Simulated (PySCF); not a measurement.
# RbF (SMILES [F][Rb]) at QCISD(T)/STO-3G

What is the energy change on altering one bond length of RbF at QCISD(T)/STO-3G? Input form: a Python script.

Program for the calculation: PySCF 2.14.0.

13 further runs of the same task are left out: 5 that didn't finish, 8 set aside as unsound or not needed.

### Step 1. Starting point

RbF has 2 atoms, charge 0, and is taken as a singlet. As SMILES, `[F][Rb]`. Geometry: relaxed at PBE0-D4/def2-TZVP.

Bond lengths: F1–Rb2 2.340 Å.

### Step 2. The energy at QCISD(T)/STO-3G

Contents of calc.py:

```python
from pyscf import gto, cc

mol = gto.Mole()
mol.atom = 'F -0.000000 0.000000 -0.070970; Rb 0.000000 -0.000000 2.268560'
mol.max_memory = 1860
mol.spin = 0
mol.basis = 'sto-3g'
mol.charge = 0
mol.verbose = 3
mol.build()

calc0 = mol.RHF()
calc0.conv_tol = 1e-10
calc0.kernel()
if not calc0.converged:
    calc0 = calc0.newton().run(calc0.mo_coeff, calc0.mo_occ)

mycc = cc.QCISD(calc0, frozen=15)
mycc.kernel()
e_t = mycc.qcisd_t()
energy = mycc.e_tot + e_t
print('E(%s) = %.9f' % ('QCISD(T)', energy))
```

Started as:

```sh
OMP_NUM_THREADS=1 python calc.py
```

The log of the run:

```text
converged SCF energy = -3005.60886993717
E(QCISD) = -3005.6623175034  E_corr = -0.05344756623440967
QCISD(T) correction = -0.0028701756995514
E(QCISD(T)) = -3005.665187679
```

Run time: 0.91 s. Hardware: 1 thread of Arm Neoverse V1, shared host; peak memory 0.12 GiB.

### Step 3. The distorted shape, same level

Contents of calc.py:

```python
from pyscf import gto, scf, cc

mol = gto.Mole()
mol.atom = [
    ('F', (-0.000000, 0.000000, -2.878440)),
    ('Rb', (0.000000, -0.000000, 2.268560)),
]
mol.max_memory = 1860
mol.spin = 0
mol.basis = 'sto-3g'
mol.charge = 0
mol.verbose = 4
mol.build()

calc0 = scf.RHF(mol)
calc0.conv_tol = 1e-10
calc0.kernel()
if not calc0.converged:
    calc0 = calc0.newton().run(calc0.mo_coeff, calc0.mo_occ)

mycc = cc.QCISD(calc0, frozen=15)
mycc.kernel()
e_t = mycc.qcisd_t()
e_tot = mycc.e_tot + e_t
print('E = %.10f Eh' % e_tot)
```

Started as:

```sh
OMP_NUM_THREADS=1 python calc.py
```

The log of the run:

```text
PySCF version 2.14.0

[INPUT] num. atoms = 2
[INPUT] num. electrons = 46
[INPUT] charge = 0
[INPUT] spin (= nelec alpha-beta = 2S) = 0
[INPUT] symmetry False subgroup None
[INPUT] Mole.unit = angstrom
[INPUT] Symbol           X                Y                Z      unit          X                Y                Z       unit  Magmom
[INPUT]  1 F      0.000000000000   0.000000000000  -2.878440000000 AA    0.000000000000   0.000000000000  -5.439463265993 Bohr   0.0
[INPUT]  2 Rb     0.000000000000   0.000000000000   2.268560000000 AA    0.000000000000   0.000000000000   4.286957097143 Bohr   0.0

nuclear repulsion = 34.2366448875772
number of shells = 13
number of NR pGTOs = 81
number of NR cGTOs = 27
basis = sto-3g
ecp = {}

******** <class 'pyscf.scf.hf.RHF'> ********
method = RHF
initial guess = minao
damping factor = 0
level_shift factor = 0
DIIS = <class 'pyscf.scf.diis.CDIIS'>
diis_start_cycle = 1
diis_space = 8
diis_damp = 0
SCF conv_tol = 1e-10
SCF conv_tol_grad = None
SCF max_cycles = 50
direct_scf = True
direct_scf_tol = 1e-13
Set gradient conv threshold to 1e-05
Initial guess from minao.
init E= -3000.49700287452
  HOMO = -0.592587926335463  LUMO = -0.0072539208090448  gap/eV = 15.92775
cycle= 1 E= -3005.35354554745  delta_E= -4.86  |g|= 0.211  |ddm|= 1.31

WARN: HOMO 0.270642319803541 == LUMO 0.270642319803547

cycle= 2 E= -3004.71554841642  delta_E= 0.638  |g|= 0.259  |ddm|= 4.93
  HOMO = 0.121388085796154  LUMO = 0.178669511945724  gap/eV = 1.55871
cycle= 3 E= -3005.36226643127  delta_E= -0.647  |g|= 0.0658  |ddm|= 5.01
  HOMO = 0.159545228577209  LUMO = 0.171201215708291  gap/eV = 0.31718
cycle= 4 E= -3004.72167290726  delta_E= 0.641  |g|= 0.238  |ddm|= 5.01
  HOMO = 0.126305585171853  LUMO = 0.163217836593199  gap/eV = 1.00443
cycle= 5 E= -3005.36288972066  delta_E= -0.641  |g|= 0.0481  |ddm|= 5.01
  HOMO = 0.143356640244263  LUMO = 0.161821729762878  gap/eV = 0.50246
cycle= 6 E= -3005.36308417289  delta_E= -0.000194  |g|= 0.0422  |ddm|= 0.0117
  HOMO = 0.217103261696814  LUMO = 0.242543645246447  gap/eV = 0.69227
cycle= 7 E= -3004.71599677312  delta_E= 0.647  |g|= 0.262  |ddm|= 5.01
  HOMO = 0.207818906054555  LUMO = 0.237746150654391  gap/eV = 0.81436
cycle= 8 E= -3004.71650414119  delta_E= -0.000507  |g|= 0.26  |ddm|= 0.00984
  HOMO = 0.17645660038417  LUMO = 0.221518342177893  gap/eV = 1.22619
cycle= 9 E= -3004.71813317575  delta_E= -0.00163  |g|= 0.254  |ddm|= 0.0305
  HOMO = 0.137916589181366  LUMO = 0.162179612137732  gap/eV = 0.66023
cycle= 10 E= -3005.36305487207  delta_E= -0.645  |g|= 0.044  |ddm|= 5.01
  HOMO = 0.351076190441699  LUMO = 0.362757438503389  gap/eV = 0.31786
[... cycles 11 to 40 left out ...]
cycle= 41 E= -3005.40639888918  delta_E= -0.00254  |g|= 0.0532  |ddm|= 0.124
  HOMO = 0.0831841526650899  LUMO = 0.186258084411208  gap/eV = 2.80478
cycle= 42 E= -3005.40972390903  delta_E= -0.00333  |g|= 0.0041  |ddm|= 0.721
  HOMO = 0.0803607684389786  LUMO = 0.184936850857888  gap/eV = 2.84566
cycle= 43 E= -3005.40940565327  delta_E= 0.000318  |g|= 0.0174  |ddm|= 0.247
  HOMO = 0.104965242821554  LUMO = 0.202415621044016  gap/eV = 2.65176
cycle= 44 E= -3005.37729583358  delta_E= 0.0321  |g|= 0.189  |ddm|= 1.29
  HOMO = 0.126362688339519  LUMO = 0.260691741420692  gap/eV = 3.65528
cycle= 45 E= -3005.14175177557  delta_E= 0.236  |g|= 0.509  |ddm|= 1.66
  HOMO = 0.0960853393536225  LUMO = 0.193309656299771  gap/eV = 2.64561
cycle= 46 E= -3005.40251906372  delta_E= -0.261  |g|= 0.0811  |ddm|=  3.2
  HOMO = 0.0940699078808691  LUMO = 0.191932080557558  gap/eV = 2.66297
cycle= 47 E= -3005.40502445039  delta_E= -0.00251  |g|= 0.0638  |ddm|= 0.096
  HOMO = 0.066043566850711  LUMO = 0.178807850065253  gap/eV = 3.06847
cycle= 48 E= -3005.40093618159  delta_E= 0.00409  |g|= 0.0666  |ddm|= 0.938
  HOMO = 0.0663309528372175  LUMO = 0.179151355131348  gap/eV = 3.07000
cycle= 49 E= -3005.40152678124  delta_E= -0.000591  |g|= 0.065  |ddm|= 0.0381
  HOMO = 0.0569840162218687  LUMO = 0.177302143904869  gap/eV = 3.27402
cycle= 50 E= -3005.39692479953  delta_E= 0.0046  |g|= 0.0759  |ddm|= 0.301
SCF not converged.
SCF energy = -3005.39692479953

******** <class 'pyscf.soscf.newton_ah.SecondOrderRHF'> ********
method = SecondOrderRHF
initial guess = minao
damping factor = 0
level_shift factor = 0
DIIS = <class 'pyscf.scf.diis.CDIIS'>
diis_start_cycle = 1
diis_space = 8
diis_damp = 0
SCF conv_tol = 1e-10
SCF conv_tol_grad = None
SCF max_cycles = 50
direct_scf = True
direct_scf_tol = 1e-13
******** <class 'pyscf.scf.hf.RHF'> Newton solver flags ********
SCF tol = 1e-10
conv_tol_grad = None
max. SCF cycles = 50
direct_scf = True
direct_scf_tol = 1e-13
max_cycle_inner = 12
max_stepsize = 0.05
ah_start_tol = 1e+09
ah_level_shift = 0
ah_conv_tol = 1e-12
ah_lindep = 1e-14
ah_start_cycle = 1
ah_max_cycle = 40
ah_grad_trust_region = 2.5
kf_interval = 4
kf_trust_region = 5
canonicalization = True
Set conv_tol_grad to 1e-05
  HOMO = 0.13799148601933  LUMO = 0.208739158018075  gap/eV = 1.92514
Initial guess E= -3005.39692479953  |g|= 0.075902
macro= 0  E= -3005.40161961725  delta_E= -0.00469482  |g|= 0.075902  2 KF 8 JK
macro= 1  E= -3005.40947440442  delta_E= -0.00785479  |g|= 0.0901896  2 KF 5 JK
macro= 2  E= -3005.40959646749  delta_E= -0.000122063  |g|= 0.00162858  2 KF 6 JK
macro= 3  E= -3005.40731246123  delta_E= 0.00228401  |g|= 0.00162858  2 KF 10 JK
macro= 4  E= -3005.40986955532  delta_E= -0.00255709  |g|= 0.0483888  2 KF 5 JK
macro= 5  E= -3005.40997916692  delta_E= -0.000109612  |g|= 0.00630627  2 KF 7 JK
macro= 6  E= -3005.41004300576  delta_E= -6.38388e-05  |g|= 0.00325647  2 KF 7 JK
macro= 7  E= -3005.41014603424  delta_E= -0.000103028  |g|= 0.00147981  2 KF 9 JK
macro= 8  E= -3005.41018756167  delta_E= -4.15274e-05  |g|= 0.00236366  2 KF 7 JK
macro= 9  E= -3005.41022059203  delta_E= -3.30304e-05  |g|= 0.00279937  2 KF 6 JK
macro= 10  E= -3005.41024054129  delta_E= -1.99493e-05  |g|= 0.00213585  2 KF 7 JK
macro= 11  E= -3005.4102492711  delta_E= -8.72981e-06  |g|= 0.00197258  2 KF 6 JK
macro= 12  E= -3005.4102536435  delta_E= -4.3724e-06  |g|= 0.00240416  2 KF 6 JK
macro= 13  E= -3005.41025949643  delta_E= -5.85292e-06  |g|= 0.000165665  2 KF 8 JK
macro= 14  E= -3005.41025969416  delta_E= -1.97733e-07  |g|= 5.17818e-05  1 KF 7 JK
macro= 15  E= -3005.4102597012  delta_E= -7.04404e-09  |g|= 7.41916e-05  1 KF 4 JK
macro= 16  E= -3005.41025970121  delta_E= -3.63798e-12  |g|= 1.84546e-06  1 KF 2 JK
Canonicalize SCF orbitals
macro X = 17  E=-3005.41025970121  |g|= 1.84546e-06  total 32 KF 128 JK
converged SCF energy = -3005.41025970121

******** <class 'pyscf.cc.qcisd.QCISD'> ********
QCISD nocc = 8, nmo = 12
frozen orbitals 15
max_cycle = 50
direct = 0
conv_tol = 1e-07
conv_tol_normt = 1e-05
diis_space = 6
diis_start_cycle = 0
diis_start_energy_diff = 1e+09
Init t2, MP2 energy = -3005.58369384946  E_corr(MP2) -0.173434148258525
Init E_corr(QCISD) = -0.173434148261615
cycle = 1  E_corr(QCISD) = 0.0799799431221825  dE = 0.253414091  norm(t1,t2) = 2.57236
cycle = 2  E_corr(QCISD) = -1.20716969582055  dE = -1.28714964  norm(t1,t2) = 7.73877
cycle = 3  E_corr(QCISD) = -0.139733400294244  dE = 1.0674363  norm(t1,t2) = 58.9812
cycle = 4  E_corr(QCISD) = -0.126337999738361  dE = 0.0133954006  norm(t1,t2) = 7.29877
cycle = 5  E_corr(QCISD) = -0.139913477848058  dE = -0.0135754781  norm(t1,t2) = 5.39237
cycle = 6  E_corr(QCISD) = -0.15746972639122  dE = -0.0175562485  norm(t1,t2) = 4.03892
cycle = 7  E_corr(QCISD) = -0.170097719948783  dE = -0.0126279936  norm(t1,t2) = 2.088
cycle = 8  E_corr(QCISD) = -0.18180776801381  dE = -0.0117100481  norm(t1,t2) = 1.00131
cycle = 9  E_corr(QCISD) = -0.211614498384066  dE = -0.0298067304  norm(t1,t2) = 0.318136
cycle = 10  E_corr(QCISD) = -0.186922824776887  dE = 0.0246916736  norm(t1,t2) = 0.323903
cycle = 11  E_corr(QCISD) = -0.19560796557555  dE = -0.0086851408  norm(t1,t2) = 0.20295
cycle = 12  E_corr(QCISD) = -0.195993365009316  dE = -0.000385399434  norm(t1,t2) = 0.00660592
cycle = 13  E_corr(QCISD) = -0.196068165125794  dE = -7.48001165e-05  norm(t1,t2) = 0.00234681
cycle = 14  E_corr(QCISD) = -0.196180978159599  dE = -0.000112813034  norm(t1,t2) = 0.00128279
cycle = 15  E_corr(QCISD) = -0.196180698213351  dE = 2.79946247e-07  norm(t1,t2) = 0.000293628
cycle = 16  E_corr(QCISD) = -0.196162480066401  dE = 1.8218147e-05  norm(t1,t2) = 0.000252023
cycle = 17  E_corr(QCISD) = -0.196163234773514  dE = -7.54707113e-07  norm(t1,t2) = 2.90969e-05
cycle = 18  E_corr(QCISD) = -0.196162992330652  dE = 2.42442861e-07  norm(t1,t2) = 2.19384e-05
cycle = 19  E_corr(QCISD) = -0.196163616900134  dE = -6.24569481e-07  norm(t1,t2) = 1.96778e-05
cycle = 20  E_corr(QCISD) = -0.196163381387192  dE = 2.35512942e-07  norm(t1,t2) = 1.19112e-05
cycle = 21  E_corr(QCISD) = -0.196163484308862  dE = -1.0292167e-07  norm(t1,t2) = 7.47178e-06
cycle = 22  E_corr(QCISD) = -0.196163450788213  dE = 3.35206492e-08  norm(t1,t2) = 5.31865e-06
QCISD converged
E(QCISD) = -3005.606423151994  E_corr = -0.1961634507882128
QCISD(T) correction = -0.00722427912891596
E = -3005.6136474311 Eh
```

It took 1.3 s on 1 thread of Arm Neoverse V1, shared host; peak memory 0.12 GiB.

### Step 4. Outcome

At QCISD(T)/STO-3G, 15 core orbitals frozen:

```
                                                          quantity           value
                                         first shape: total energy  -3005.66519 Eh
                 first shape: dipole moment (Hartree–Fock density)          7.46 D
                  first shape: HOMO energy (Hartree–Fock orbitals)        -1.98 eV
                  first shape: LUMO energy (Hartree–Fock orbitals)         8.26 eV
                first shape: HOMO–LUMO gap (Hartree–Fock orbitals)        10.25 eV
         first shape: correlation energy (15 core orbitals frozen)       -56.3 mEh
                                       first shape: (T) correction       -2.87 mEh
                                        first shape: T1 diagnostic           0.039
                                     distorted shape: total energy  -3005.61365 Eh
             distorted shape: dipole moment (Hartree–Fock density)         14.43 D
     distorted shape: correlation energy (15 core orbitals frozen)      -203.4 mEh
                                   distorted shape: (T) correction       -7.22 mEh
                                    distorted shape: T1 diagnostic           0.177
energy change with the F1–Rb2 bond stretched from 2.340 to 5.147 Å        1.402 eV
```

What this shows: With the F1–Rb2 bond stretched from 2.340 to 5.147 Å the energy rises by 1.40 eV (32 kcal/mol). The first shape isn't relaxed at this level, so the change isn't measured from a minimum. The minimal basis adds a large error of its own. The T1 diagnostic (first shape) of 0.039 is above the customary mark for such species, so a single reference may not serve. The triples (first shape) make up 5.1 % of the correlation energy. Relativity is left out (first shape) although the molecule holds a heavy atom. The T1 diagnostic (distorted shape) of 0.177 is above the customary mark for such species, so a single reference may not serve. The triples (distorted shape) make up 3.6 % of the correlation energy.
